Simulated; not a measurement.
# Si4Sn: a trial structure relaxed, part 3 of 3

Aim: relax a trial structure of Si4Sn and see where it ends.

DFT PBE, scalar-relativistic, plane waves, PAW.

### 5 Changed: ecutwfc 200 eV

The input, input.yaml:

```yaml
crystal:
  lattice:
    - [3.7063805163, 0.0, 0.0]
    - [-1.8531902581, 3.2098196833, 0.0]
    - [0.0, 0.0, 16.7811823636]
  atoms:
    - { symbol: Si, position: [0.6666666667, 0.3333333333, 0.942422522] }
    - { symbol: Si, position: [0.6666666667, 0.3333333333, 0.1195540516] }
    - { symbol: Si, position: [0.6666666667, 0.3333333333, 0.3804459484] }
    - { symbol: Si, position: [0.6666666667, 0.3333333333, 0.557577478] }
    - { symbol: Si, position: [0.3333333333, 0.6666666667, 0.8804459484] }
    - { symbol: Si, position: [0.3333333333, 0.6666666667, 0.057577478] }
    - { symbol: Si, position: [0.3333333333, 0.6666666667, 0.442422522] }
    - { symbol: Si, position: [0.3333333333, 0.6666666667, 0.6195540516] }
    - { symbol: Sn, position: [0.6666666667, 0.3333333333, 0.75] }
    - { symbol: Sn, position: [0.3333333333, 0.6666666667, 0.25] }
basis:
  ecutwfc: "200 eV"
kpoints:
  mp_grid: { grid: [12, 12, 2] }
hamiltonian:
  xc: pbe
scf:
  occupations: { method: gaussian, width: 0.1 }
output:
  forces: true
  eigenvalues: true
  stress: true
```

Command:

```bash
dft run input.yaml --threads 1 --pin off --max-ram 2560MiB --backend cpu --events-out ev --progress --plain --runs-dir out
```

The log of the run:

```text
Warning: basis.ecutwfc = 200 eV is below the records' recommended 420 eV, and the density's cutoff is lower with it unless basis.ecutrho_ratio is high enough to keep the records' density cutoff: compare with a run at a higher cutoff
Warning: RAYON_NUM_THREADS=1 ignored (pool sized by the plan → 1); use --threads N
Engine: dft, x86_64-unknown-linux-gnu
Pseudopotentials: kind: paw
Pseudopotential: Si, paw, valence charge 4, recommended cutoff 420 eV (normal), Si.paw
Pseudopotential: Sn, paw, valence charge 14, recommended cutoff 420 eV (normal), Sn.paw
Functional definition: PBE
  parameter kappa = 0.804
  parameter beta = 0.06672455060314922
  exchange = pbe_x(kappa = kappa, mu = beta*pi^2/3)
  correlation = pbe_c(beta = beta)
Crystal: 10 atoms, lattice volume = 199.643 Å³
Basis set: ecut = 200 eV, 1317 PW (Γ), exchange–correlation on 36×36×160 points (8 copies of the dense FFT grid, shifted against one another)
Bands: 40, of which v1, the nominal top of the filled ones, is band 30 counted from 1 (29 counted from 0)
Symmetry: 24 space group operations
Space group: P63/mmc (ITA 194), of the structure as read, at distance tolerance 5.8e-5 Å
k-points: 38 of 288
Non-local potential: Si, projectors of the file, l = 0: 2, l = 1: 2, l = 2: 2
Non-local potential: Sn, projectors of the file, l = 0: 2, l = 1: 2, l = 2: 2, l = 3: 2
PAW form: soft (Blöchl's): semilocal exchange-correlation on the pseudo side does not see the compensation charge
PAW one-centre angular grid: Si, 110 points (default); XC on 64 Gauss nodes
PAW one-centre angular grid: Sn, 590 points (default); XC on 64 Gauss nodes
Initial density: superposition of atomic densities (neutral atoms: chi_scale 0, normalization atom), corrected by the library's trained network
Initial wavefunctions: pseudopotential atomic-orbital guess
Functional: x = pbe(κ = 0.804, μ = 0.2195149727645171), c = pbe(β = 0.06672455060314922)
SCF iter   1: F=—  HF=-17120.993535 eV  |F-HF|=—  |Δ(HF+E_count)|=         —  Δρ=2.66e-2  dr2=6.68e-1  ethr=1.77e-3  ⟨swp⟩=6.3  Hψ=6500  notcnv=0  defer=2
preconditioner: auto → Kerker (q_TF=auto, 2.233 Å⁻¹)  [metal: Δε(μ)=0.031 eV  Ē_g=7.312 eV  σ=0.100 eV  W_gap=0.17  n_scr=40 (ndim 8)  ℏωp=16.6 eV  f_vac=0.000  D(μ)=4.17/eV (n_scr^D=10)]
SCF iter   2: F=—  HF=-17120.459539 eV  |F-HF|=—  |Δ(HF+E_count)|=   5.34e-1  Δρ=1.04e-2  dr2=1.08e-1  ethr=1.11e-3  ⟨swp⟩=2.0  Hψ=3205  notcnv=0  defer=129
SCF iter   3: F=—  HF=-17120.411176 eV  |F-HF|=—  |Δ(HF+E_count)|=   4.84e-2  Δρ=1.75e-3  dr2=1.22e-2  ethr=1.81e-4  ⟨swp⟩=2.0  Hψ=2757  notcnv=0  defer=129
SCF iter   4: F=—  HF=-17120.411130 eV  |F-HF|=—  |Δ(HF+E_count)|=   4.63e-5  Δρ=2.87e-4  dr2=2.01e-4  ethr=2.04e-5  ⟨swp⟩=2.0  Hψ=1924  notcnv=0  defer=129
SCF iter   5: F=—  HF=-17120.411113 eV  |F-HF|=—  |Δ(HF+E_count)|=   1.66e-5  Δρ=6.68e-5  dr2=2.14e-5  ethr=3.35e-7  ⟨swp⟩=2.0  Hψ=2447  notcnv=0  defer=129
SCF iter   6: F=—  HF=-17120.406086 eV  |F-HF|=—  |Δ(HF+E_count)|=   5.03e-3  Δρ=2.58e-5  dr2=2.60e-6  ethr=3.56e-8  ⟨swp⟩=2.0  Hψ=2189  notcnv=0  defer=129
SCF iter   7: F=—  HF=-17120.406086 eV  |F-HF|=—  |Δ(HF+E_count)|=   1.84e-7  Δρ=5.10e-6  dr2=1.96e-7  ethr=4.33e-9  ⟨swp⟩=2.1  Hψ=2088  notcnv=0  defer=131
SCF iter   8: F=-17120.406086 eV  HF=-17120.406086 eV  |F-HF|=2.19e-9  |Δ(HF+E_count)|=   1.14e-8  Δρ=1.83e-6  dr2=1.11e-8  ethr=1.67e-10  ⟨swp⟩=9.5  Hψ=5663  notcnv=0
SCF 1 converged in 8 iterations: F = -17120.406086 eV  dr2 = 1.11e-8
SCF converged after 8 iterations
Free energy (F): -17120.406086 eV
Harris-Foulkes:  -17120.406086 eV  (|F-HF|=2.19e-9)
Internal energy: -17120.384075 eV  (E = F + TS)
E sigma→0 (E₀):  -17120.395081 eV
Entropy (-TS):   -0.022010 eV (-2.201 meV/atom)
Fermi energy:    8.568420 eV
--- Per-component energies (eV) ---
  E_band       = -143.865096
  E_kinetic    = 729.725214
  E_local      = -2733.614405  (includes V_loc(G=0)·N_el)
  E_nonlocal   = 123.948336
  E_hartree    = 1516.742347
  E_xc         = -1215.805002
  E_vxc        = -576.119857  (∫ρ·V_xc dr)
  E_paw        = -12359.257401  (= ΣΔE_a)
  E_vpaw       = -721.287125  (= ΣTr[D̂ρ^β])
  E_aug_tail   = 0.000263  (compensation charges beyond the density's cutoff)
  E_ewald      = -3182.123427
  E_smearing   = -0.022010  (= −TS)
  E_closure    = 0.000000  (closes the sum)
  Σ components = -17120.406086   (vs F -17120.406086, Δ=0.00e0)
--- Forces (eV/Å), atoms counted from 1 ---
  atom   1  Si     0.00000000     0.00000000     0.14094050
  atom   2  Si     0.00000000     0.00000000     0.09615988
  atom   3  Si     0.00000000     0.00000000    -0.09615988
  atom   4  Si     0.00000000     0.00000000    -0.14094050
  atom   5  Si    -0.00000000    -0.00000000    -0.09615988
  atom   6  Si    -0.00000000    -0.00000000    -0.14094050
  atom   7  Si    -0.00000000    -0.00000000     0.14094050
  atom   8  Si    -0.00000000    -0.00000000     0.09615988
  atom   9  Sn     0.00000000    -0.00000000     0.00000000
  atom  10  Sn    -0.00000000     0.00000000     0.00000000
  max |Σ_I F_I| component: 7.40e-17 eV/Å
--- Stress (GPa, compression-positive) ---
        0.790742      -0.000000       0.000000
       -0.000000       0.790742       0.000000
        0.000000       0.000000       1.284697
  P = ⅓ Tr σ = 0.9554 GPa (9.554 kbar)
--- Band table (eV; the first three rows and the last of 38) ---
  k-point 0: bands = ["-14.1152", "-14.0357", "-14.0357", "-14.0245", "-14.0245", "-13.9893", "-13.9530", "-13.9530", "-13.9206", "-13.9206", "-4.1104", "-3.9291", "-3.0541", "-2.4201", "-0.9468", "0.4860", "1.7202", "4.5497", "4.8477", "7.4517", "7.4517", "7.5295", "7.5295", "8.5323", "8.5323", "8.7184", "8.7184", "8.7510", "8.8073", "9.5458", "10.0429", "10.7715", "11.2187", "11.2187", "11.2766", "11.2766", "11.4739", "11.9784", "11.9784", "12.2109"]
  k-point 1: bands = ["-14.0338", "-14.0338", "-14.0061", "-14.0061", "-14.0061", "-14.0061", "-13.9295", "-13.9295", "-13.9295", "-13.9295", "-4.0335", "-4.0335", "-2.7671", "-2.7671", "-0.3388", "-0.3388", "2.8634", "2.8634", "6.7567", "6.7567", "7.4916", "7.4916", "7.4916", "7.4916", "8.6258", "8.6258", "8.6258", "8.6258", "9.4848", "9.4848", "10.7083", "10.7083", "11.2485", "11.2485", "11.2485", "11.2485", "12.0993", "12.0993", "12.0993", "12.0993"]
  k-point 2: bands = ["-14.0369", "-14.0057", "-13.9946", "-13.9538", "-13.9400", "-13.9363", "-13.9303", "-13.9125", "-13.9080", "-13.8742", "-4.0183", "-3.8379", "-2.9598", "-2.3288", "-0.8511", "0.5806", "1.8132", "4.6226", "4.9348", "6.4644", "6.5953", "7.2436", "7.3269", "7.6923", "7.9181", "8.3309", "8.5306", "8.9156", "9.0650", "10.1710", "10.2265", "11.0742", "11.1756", "11.3155", "11.3602", "11.5792", "11.6441", "11.7142", "11.8430", "11.9732"]
  k-point 37: bands = ["-13.9971", "-13.9971", "-13.9799", "-13.9799", "-13.9567", "-13.9567", "-13.9458", "-13.9458", "-13.9237", "-13.9237", "-0.3476", "-0.3476", "-0.3086", "-0.3086", "0.8723", "0.8723", "1.0767", "1.0767", "2.8962", "2.8962", "3.2051", "3.2051", "4.4023", "4.4023", "4.4555", "4.4555", "6.3436", "6.3436", "7.0305", "7.0305", "7.1523", "7.1523", "10.1485", "10.1485", "10.2738", "10.2738", "10.9587", "10.9587", "13.9295", "13.9295"]
```

Run time: 7.2 s. Hardware: 1 thread of Intel Xeon Platinum 8259CL at 2.50GHz (Skylake/Cascade Lake), shared host; peak memory 0.43 GiB.

```tsv
run	ending	energy change	pressure (GPa)	gap (eV)	force (eV/Å)	cycles	time
step 4	converged	0	0.0	0.00	0.00	-	7.5 min
variant	converged	+1.11 eV/atom	1.0	0.00	0.14	8	7.2 s
```

Changing the cutoff moves the energy by +1.11 eV/atom, and the pressure goes from 0.0 to 1.0 GPa and the largest force goes from 0.00 to 0.14 eV/Å. The lower cutoff gives the higher energy: the smaller basis describes the state less well. The log warns that the cutoff is under what these potentials recommend, so the shift is basis error. These settings are too coarse to quote as the system's properties.

### 6 Relaxing again on a mesh for the new cell

The input, input.yaml:

```yaml
crystal:
  lattice:
    - [3.7063805163, 0.0, 0.0]
    - [-1.8531902581, 3.2098196833, 0.0]
    - [0.0, 0.0, 16.7811823636]
  atoms:
    - { symbol: Si, position: [0.6666666667, 0.3333333333, 0.942422522] }
    - { symbol: Si, position: [0.6666666667, 0.3333333333, 0.1195540516] }
    - { symbol: Si, position: [0.6666666667, 0.3333333333, 0.3804459484] }
    - { symbol: Si, position: [0.6666666667, 0.3333333333, 0.557577478] }
    - { symbol: Si, position: [0.3333333333, 0.6666666667, 0.8804459484] }
    - { symbol: Si, position: [0.3333333333, 0.6666666667, 0.057577478] }
    - { symbol: Si, position: [0.3333333333, 0.6666666667, 0.442422522] }
    - { symbol: Si, position: [0.3333333333, 0.6666666667, 0.6195540516] }
    - { symbol: Sn, position: [0.6666666667, 0.3333333333, 0.75] }
    - { symbol: Sn, position: [0.3333333333, 0.6666666667, 0.25] }
basis:
  ecutwfc: 420
kpoints:
  mp_grid: { grid: [12, 12, 4] }
hamiltonian:
  xc: pbe
scf:
  occupations: { method: gaussian, width: 0.1 }
output:
  forces: true
  stress: true
  eigenvalues: true
relax:
  adjacent_minimum: "off"
  f_tol: 0.01
  max_steps: 80
  cell: { stress_tol: 0.05 }
```

Command:

```bash
dft run input.yaml --threads 1 --pin off --max-ram 2560MiB --backend cpu --events-out ev --progress --plain --runs-dir out
```

The log of the run:

```text
Warning: RAYON_NUM_THREADS=1 ignored (pool sized by the plan → 1); use --threads N
[... 9 set-up lines as earlier in the session ...]
Crystal: 10 atoms, lattice volume = 199.643 Å³
Basis set: ecut = 420 eV, 3921 PW (Γ), exchange–correlation on 50×50×240 points (8 copies of the dense FFT grid, shifted against one another)
Bands: 40, of which v1, the nominal top of the filled ones, is band 30 counted from 1 (29 counted from 0)
[... 2 set-up lines as earlier in the session ...]
k-points: 57 of 576
[... 8 set-up lines as earlier in the session ...]
SCF iter   1: F=—  HF=-17131.484606 eV  |F-HF|=—  |Δ(HF+E_count)|=         —  Δρ=3.09e-3  dr2=9.78e-2  ethr=1.77e-3  ⟨swp⟩=6.9  Hψ=10512  notcnv=0  defer=6
preconditioner: auto → Kerker (q_TF=auto, 2.233 Å⁻¹)  [metal: Δε(μ)=0.035 eV  Ē_g=7.270 eV  σ=0.100 eV  W_gap=0.19  n_scr=40 (ndim 8)  ℏωp=16.6 eV  f_vac=0.000  D(μ)=3.28/eV (n_scr^D=8)]
SCF iter   2: F=—  HF=-17131.477896 eV  |F-HF|=—  |Δ(HF+E_count)|=   6.71e-3  Δρ=1.82e-3  dr2=3.36e-2  ethr=1.63e-4  ⟨swp⟩=1.0  Hψ=2738  notcnv=0  defer=6
SCF iter   3: F=—  HF=-17131.474173 eV  |F-HF|=—  |Δ(HF+E_count)|=   3.72e-3  Δρ=6.69e-4  dr2=2.44e-3  ethr=5.60e-5  ⟨swp⟩=2.2  Hψ=2565  notcnv=0  defer=6
SCF iter   4: F=—  HF=-17131.473698 eV  |F-HF|=—  |Δ(HF+E_count)|=   4.75e-4  Δρ=2.95e-4  dr2=3.86e-4  ethr=4.07e-6  ⟨swp⟩=2.7  Hψ=3860  notcnv=0  defer=6
SCF iter   5: F=—  HF=-17131.473700 eV  |F-HF|=—  |Δ(HF+E_count)|=   1.62e-6  Δρ=1.18e-4  dr2=3.16e-5  ethr=6.43e-7  ⟨swp⟩=2.0  Hψ=3779  notcnv=0  defer=6
SCF iter   6: F=—  HF=-17131.473653 eV  |F-HF|=—  |Δ(HF+E_count)|=   4.72e-5  Δρ=3.83e-5  dr2=3.93e-6  ethr=5.27e-8  ⟨swp⟩=2.2  Hψ=3584  notcnv=0  defer=6
SCF iter   7: F=-17131.473652 eV  HF=-17131.473652 eV  |F-HF|=1.57e-8  |Δ(HF+E_count)|=   5.82e-7  Δρ=5.23e-6  dr2=9.30e-8  ethr=1.67e-10  ⟨swp⟩=10.5  Hψ=12588  notcnv=0
SCF 1 converged in 7 iterations: F = -17131.473652 eV  dr2 = 9.30e-8
relax step   1: F+E_penalty+E_count = -17131.47365192 eV  Δ(F+E_penalty+E_count) = +0.000e0 eV  max|allowed force component| = 2.404e-2 eV/Å  Δτ_max = 0.0000 Å  P = +0.138 GPa  Ω = 199.643 Å³  (7 SCF iters, dr2 threshold 1.00e-7 eV, accepted)
Crystal: 10 atoms, lattice volume = 200.328 Å³
[... 2 set-up lines as earlier in the session ...]
iter 1 solved again at ethr=2.25e-6 eV; its pass at ethr=3.10e-3 eV (dr2=1.35e-3 eV) is discarded
SCF iter   1: F=—  HF=-17131.475699 eV  |F-HF|=—  |Δ(HF+E_count)|=         —  Δρ=4.87e-4  dr2=1.51e-3  ethr=2.25e-6  ⟨swp⟩=2.2  Hψ=11288  notcnv=0
preconditioner: auto → Kerker (q_TF=auto, 2.232 Å⁻¹)  [metal: Δε(μ)=0.002 eV  Ē_g=7.260 eV  σ=0.100 eV  W_gap=0.01  n_scr=40 (ndim 8)  ℏωp=16.6 eV  f_vac=0.000  D(μ)=3.13/eV (n_scr^D=8)]
SCF iter   2: F=—  HF=-17131.475565 eV  |F-HF|=—  |Δ(HF+E_count)|=   1.34e-4  Δρ=2.82e-4  dr2=4.79e-4  ethr=2.25e-6  ⟨swp⟩=1.0  Hψ=2283  notcnv=0
SCF iter   3: F=—  HF=-17131.475474 eV  |F-HF|=—  |Δ(HF+E_count)|=   9.09e-5  Δρ=4.06e-5  dr2=6.20e-6  ethr=7.98e-7  ⟨swp⟩=2.0  Hψ=2608  notcnv=0
SCF iter   4: F=—  HF=-17131.475473 eV  |F-HF|=—  |Δ(HF+E_count)|=   2.73e-7  Δρ=1.30e-5  dr2=5.27e-7  ethr=8.48e-10  ⟨swp⟩=10.7  Hψ=11531  notcnv=0
SCF iter   5: F=-17131.475473 eV  HF=-17131.475473 eV  |F-HF|=1.32e-8  |Δ(HF+E_count)|=   3.36e-8  Δρ=4.27e-6  dr2=4.76e-8  ethr=8.48e-10  ⟨swp⟩=4.9  Hψ=7338  notcnv=0
SCF 2 converged in 5 iterations: F = -17131.475473 eV  dr2 = 4.76e-8
relax step   2: F+E_penalty+E_count = -17131.47547336 eV  Δ(F+E_penalty+E_count) = -1.821e-3 eV  max|allowed force component| = 1.529e-2 eV/Å  Δτ_max = 0.0079 Å  P = -0.038 GPa  Ω = 200.328 Å³  energy of the carried Pulay correction = -1.161e-4 eV  (5 SCF iters, dr2 threshold 5.09e-7 eV, accepted)
Crystal: 10 atoms, lattice volume = 200.316 Å³
iter 1 solved again at ethr=7.29e-8 eV; its pass at ethr=3.10e-3 eV (dr2=4.37e-5 eV) is discarded
SCF iter   1: F=—  HF=-17131.475583 eV  |F-HF|=—  |Δ(HF+E_count)|=         —  Δρ=9.39e-5  dr2=4.99e-5  ethr=7.29e-8  ⟨swp⟩=2.9  Hψ=10909  notcnv=0
preconditioner: auto → Kerker (q_TF=auto, 2.232 Å⁻¹)  [metal: Δε(μ)=0.004 eV  Ē_g=7.262 eV  σ=0.100 eV  W_gap=0.02  n_scr=40 (ndim 8)  ℏωp=16.6 eV  f_vac=0.000  D(μ)=3.13/eV (n_scr^D=8)]
SCF iter   2: F=—  HF=-17131.475542 eV  |F-HF|=—  |Δ(HF+E_count)|=   4.11e-5  Δρ=5.43e-5  dr2=1.47e-5  ethr=7.29e-8  ⟨swp⟩=1.0  Hψ=2283  notcnv=0
SCF iter   3: F=—  HF=-17131.475538 eV  |F-HF|=—  |Δ(HF+E_count)|=   4.01e-6  Δρ=7.25e-6  dr2=1.30e-7  ethr=2.45e-8  ⟨swp⟩=2.0  Hψ=2622  notcnv=0
SCF iter   4: F=—  HF=-17131.475548 eV  |F-HF|=—  |Δ(HF+E_count)|=   9.51e-6  Δρ=1.86e-6  dr2=1.14e-8  ethr=2.44e-11  ⟨swp⟩=8.5  Hψ=10095  notcnv=0
SCF iter   5: F=-17131.475548 eV  HF=-17131.475548 eV  |F-HF|=9.06e-10  |Δ(HF+E_count)|=  9.97e-10  Δρ=4.56e-7  dr2=1.45e-9  ethr=1.91e-11  ⟨swp⟩=2.7  Hψ=8018  notcnv=0
SCF 3 converged in 5 iterations: F = -17131.475548 eV  dr2 = 1.45e-9
relax step   3: F+E_penalty+E_count = -17131.47554772 eV  Δ(F+E_penalty+E_count) = -7.436e-5 eV  max|allowed force component| = 1.054e-2 eV/Å  Δτ_max = 0.0022 Å  P = -0.013 GPa  Ω = 200.316 Å³  energy of the carried Pulay correction = -1.140e-4 eV  (5 SCF iters, dr2 threshold 1.46e-8 eV, accepted)
Crystal: 10 atoms, lattice volume = 200.360 Å³
iter 1 solved again at ethr=6.55e-9 eV; its pass at ethr=3.10e-3 eV (dr2=3.93e-6 eV) is discarded
SCF iter   1: F=—  HF=-17131.475620 eV  |F-HF|=—  |Δ(HF+E_count)|=         —  Δρ=4.33e-5  dr2=4.25e-6  ethr=6.55e-9  ⟨swp⟩=3.6  Hψ=11979  notcnv=0
preconditioner: auto → Kerker (q_TF=auto, 2.232 Å⁻¹)  [metal: Δε(μ)=0.007 eV  Ē_g=7.261 eV  σ=0.100 eV  W_gap=0.04  n_scr=40 (ndim 8)  ℏωp=16.6 eV  f_vac=0.000  D(μ)=3.11/eV (n_scr^D=8)]
Step cancelled. What follows is not a result of the run: it is the report of the last solve that finished, which converged after 5 SCF iterations.
Free energy (F): -17131.475548 eV
Harris-Foulkes:  -17131.475548 eV  (|F-HF|=9.06e-10)
Internal energy: -17131.459910 eV  (E = F + TS)
E sigma→0 (E₀):  -17131.467729 eV
Entropy (-TS):   -0.015637 eV (-1.564 meV/atom)
Fermi energy:    8.474925 eV
--- Per-component energies (eV) ---
  E_band       = -128.329166
  E_kinetic    = 690.983462
  E_local      = -2739.548023  (includes V_loc(G=0)·N_el)
  E_nonlocal   = 141.066809
  E_hartree    = 1534.508737
  E_xc         = -1207.355403
  E_vxc        = -566.546086  (∫ρ·V_xc dr)
  E_paw        = -12369.396911  (= ΣΔE_a)
  E_vpaw       = -723.301213  (= ΣTr[D̂ρ^β])
  E_aug_tail   = 0.000053  (compensation charges beyond the density's cutoff)
  E_ewald      = -3181.718635
  E_smearing   = -0.015637  (= −TS)
  E_closure    = -0.000000  (closes the sum)
  Σ components = -17131.475548   (vs F -17131.475548, Δ=0.00e0)
--- Forces (eV/Å), atoms counted from 1 ---
  atom   1  Si     0.00000000     0.00000000    -0.01053956
  atom   2  Si     0.00000000     0.00000000    -0.00647856
  atom   3  Si     0.00000000     0.00000000     0.00647856
  atom   4  Si     0.00000000     0.00000000     0.01053956
  atom   5  Si    -0.00000000    -0.00000000     0.00647856
  atom   6  Si    -0.00000000    -0.00000000     0.01053956
  atom   7  Si    -0.00000000    -0.00000000    -0.01053956
  atom   8  Si    -0.00000000    -0.00000000    -0.00647856
  atom   9  Sn     0.00000000     0.00000000     0.00000000
  atom  10  Sn    -0.00000000    -0.00000000    -0.00000000
  max |Σ_I F_I| component: 4.63e-17 eV/Å
--- Stress (GPa, compression-positive) ---
       -0.044872       0.000000      -0.000000
        0.000000      -0.044872      -0.000000
       -0.000000      -0.000000      -0.031222
  P = ⅓ Tr σ = -0.0403 GPa (-0.403 kbar)
--- Band table (eV; the first three rows and the last of 57) ---
  k-point 0: bands = ["-13.0652", "-13.0652", "-13.0573", "-13.0573", "-13.0573", "-13.0573", "-13.0279", "-13.0279", "-13.0279", "-13.0279", "-4.1507", "-3.9901", "-3.0500", "-2.4716", "-0.9252", "0.4729", "1.6399", "4.4468", "4.7234", "7.3624", "7.3624", "7.4332", "7.4332", "8.4519", "8.4519", "8.6271", "8.6271", "8.6378", "8.6876", "9.4870", "9.9414", "10.7483", "11.1292", "11.1292", "11.1815", "11.1815", "11.4349", "11.8858", "11.8858", "12.1234"]
  k-point 1: bands = ["-13.0652", "-13.0652", "-13.0573", "-13.0573", "-13.0573", "-13.0573", "-13.0279", "-13.0279", "-13.0279", "-13.0279", "-4.1318", "-4.0200", "-2.9747", "-2.5757", "-0.7539", "0.1608", "2.0298", "3.6358", "5.5915", "7.3718", "7.3718", "7.4217", "7.4217", "7.6781", "8.4778", "8.4778", "8.6014", "8.6014", "9.2693", "9.4742", "10.2287", "10.7404", "11.1362", "11.1362", "11.1731", "11.1731", "11.5258", "11.9263", "11.9263", "12.0938"]
  k-point 2: bands = ["-13.0652", "-13.0652", "-13.0573", "-13.0573", "-13.0573", "-13.0573", "-13.0279", "-13.0279", "-13.0279", "-13.0279", "-4.0811", "-4.0811", "-2.7878", "-2.7878", "-0.3414", "-0.3414", "2.7751", "2.7751", "6.6255", "6.6255", "7.3958", "7.3958", "7.3958", "7.3958", "8.5397", "8.5397", "8.5397", "8.5397", "9.4280", "9.4280", "10.6397", "10.6397", "11.1540", "11.1540", "11.1540", "11.1540", "12.0147", "12.0147", "12.0157", "12.0157"]
  k-point 56: bands = ["-13.0518", "-13.0518", "-13.0480", "-13.0480", "-13.0307", "-13.0307", "-13.0298", "-13.0298", "-13.0266", "-13.0266", "-0.3959", "-0.3959", "-0.3698", "-0.3698", "0.8662", "0.8662", "1.0322", "1.0322", "2.9409", "2.9409", "3.1130", "3.1130", "4.3247", "4.3247", "4.3839", "4.3839", "6.2482", "6.2482", "6.9268", "6.9268", "7.0447", "7.0447", "10.0316", "10.0316", "10.1527", "10.1527", "10.7614", "10.7614", "13.7718", "13.7718"]
End of that report.
Error: SIGTERM received: cancelled by the caller after 1 completed SCF iterations
```

Wall time 1.7 min (1 thread of Intel Xeon Platinum 8259CL at 2.50GHz (Skylake/Cascade Lake), shared host).

Time ran out before the run ended; nothing from it is used below.

### 7 Outcome

This closing draws on all 3 parts. Changes of volume or cell count from the first structure of part 1.

```
                              quantity                                                                        value
symmetry at the end (tolerance 0.05 Å)                                               space group P6_3/mmc (No. 194)
                     conventional cell  a = 3.706 Å, b = 3.706 Å, c = 16.781 Å, α = 90.00°, β = 90.00°, γ = 120.00°
                                volume                                                                19.96 Å³/atom
     energy over the elements, grey Sn                                                                +0.34 eV/atom
                       gap on the mesh                                                                 none (metal)
```

**Reading.** The space group P6_3/mmc (No. 194) is kept, and the volume per atom grows by 12.3 % from the first guess. With a positive formation energy it can't be a ground state. No finished test with a distortion of lower symmetry is shown, so the end may be a saddle point.
